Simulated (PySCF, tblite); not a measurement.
# 2-ethylbutyryl chloride (C6H11ClO): geometry, infrared bands and NMR shifts

Aim: predict the infrared bands and NMR shifts of 2-ethylbutyryl chloride (C6H11ClO) (`CCC(CC)C(=O)Cl`).

The runs use tblite 0.8.0 and PySCF 2.14.0, with density-fitted response routines of our own; the level of theory stands in each step. All values are computed, except where a source is named. Atoms count from 0, in the outputs and in this text.

## 1. The starting structure

19 atoms, charge 0, multiplicity 1; geometry from: force field or distance geometry start.

Bonds of the start (Å): C0–C1 1.54, C1–C2 1.53, C2–C3 1.55, C3–C4 1.53, C2–C5 1.53, C5–O6 1.23, C5–Cl7 1.75, C0–H8 1.09, C0–H9 1.08, C0–H10 1.09, C1–H11 1.08, C1–H12 1.09, C2–H13 1.09, C3–H14 1.09, C3–H15 1.10, C4–H16 1.10, C4–H17 1.10, C4–H18 1.09.

## 2. Relaxing the molecule with GFN2-xTB

What the job is given:

```
{"job": {"kind": "relax", "xc": "GFN2-xTB", "basis": "xTB"}, "charge": 0, "multiplicity": 1}
C      2.500100     0.083200     0.613800
C      1.379000    -0.232600    -0.389700
C     -0.014300    -0.037300     0.211800
C     -1.090800    -0.548400    -0.778900
C     -2.491900    -0.557500    -0.164100
C     -0.263100     1.450900     0.480000
O     -0.224300     2.294700    -0.416900
Cl    -0.560000     1.787700     2.168600
H      2.487100     1.140200     0.896900
H      3.464600    -0.133700     0.176900
H      2.386800    -0.516400     1.522400
H      1.515300     0.377100    -1.274700
H      1.495300    -1.280700    -0.682800
H     -0.092600    -0.607800     1.138300
H     -1.098800     0.052100    -1.687000
H     -0.846600    -1.582900    -1.050500
H     -2.827800     0.462500     0.060900
H     -3.203300    -0.997400    -0.880200
H     -2.524600    -1.144600     0.754600
```

Run with:

```
$ OMP_NUM_THREADS=1 python probes_run.py task.json out
```

This one command runs all jobs of the session in turn.

**Question.** This job is followed by: GFN2-xTB harmonic vibrations, gas phase; GIAO PBE0/pcSseg-1 NMR shielding, non-relativistic, gas phase. What will the session give for the following? strongest single infrared mode (GFN2-xTB); zero-point energy (GFN2-xTB); 13C shifts against TMS (PBE0/pcSseg-1, means over atoms taken as alike); 1H shifts against TMS (PBE0/pcSseg-1, means over atoms taken as alike); 17O shifts against H2O (PBE0/pcSseg-1); 35Cl shifts against HCl (PBE0/pcSseg-1).

As calculated:

| quantity | value |
| --- | --- |
| strongest single infrared mode (GFN2-xTB) | 1829 cm⁻¹, 335 km/mol |
| zero-point energy (GFN2-xTB) | 99.7 kcal/mol |
| 13C shifts against TMS (PBE0/pcSseg-1, means over atoms taken as alike) | 193.3, 67.5, 34.7, 15.7 ppm |
| 1H shifts against TMS (PBE0/pcSseg-1, means over atoms taken as alike) | 2.65, 1.85, 1.42, 1.18 ppm |
| 17O shifts against H2O (PBE0/pcSseg-1) | 580.0 ppm |
| 35Cl shifts against HCl (PBE0/pcSseg-1) | 551 ppm |

What this shows: Over 35 steps the energy fell by 0.173 eV; of the close pairs, C5–O6 changed most, 1.232 to 1.184 Å. All 51 modes are real, so the xTB geometry is a minimum. The strongest single mode, at 1829 cm⁻¹, moves mainly C5 and O6. Unscaled tight-binding wavenumbers are off by several per cent, some by more. Its intensities can rank the bands wrongly. The most deshielded hydrogen is H13 (hydrogen on an sp3 CH α to a carbonyl), at 2.65 ppm: α to C=O. At PBE0/pcSseg-1: The widest tensor belongs to Cl7: span 967 ppm, with a paramagnetic part of -749 ppm.

Wall times with 19 atoms in the input: PBE0/pcSseg-1 NMR shielding in PySCF, 32 s, on one thread of Arm Neoverse V1. The hosts were shared, so the times are rough.
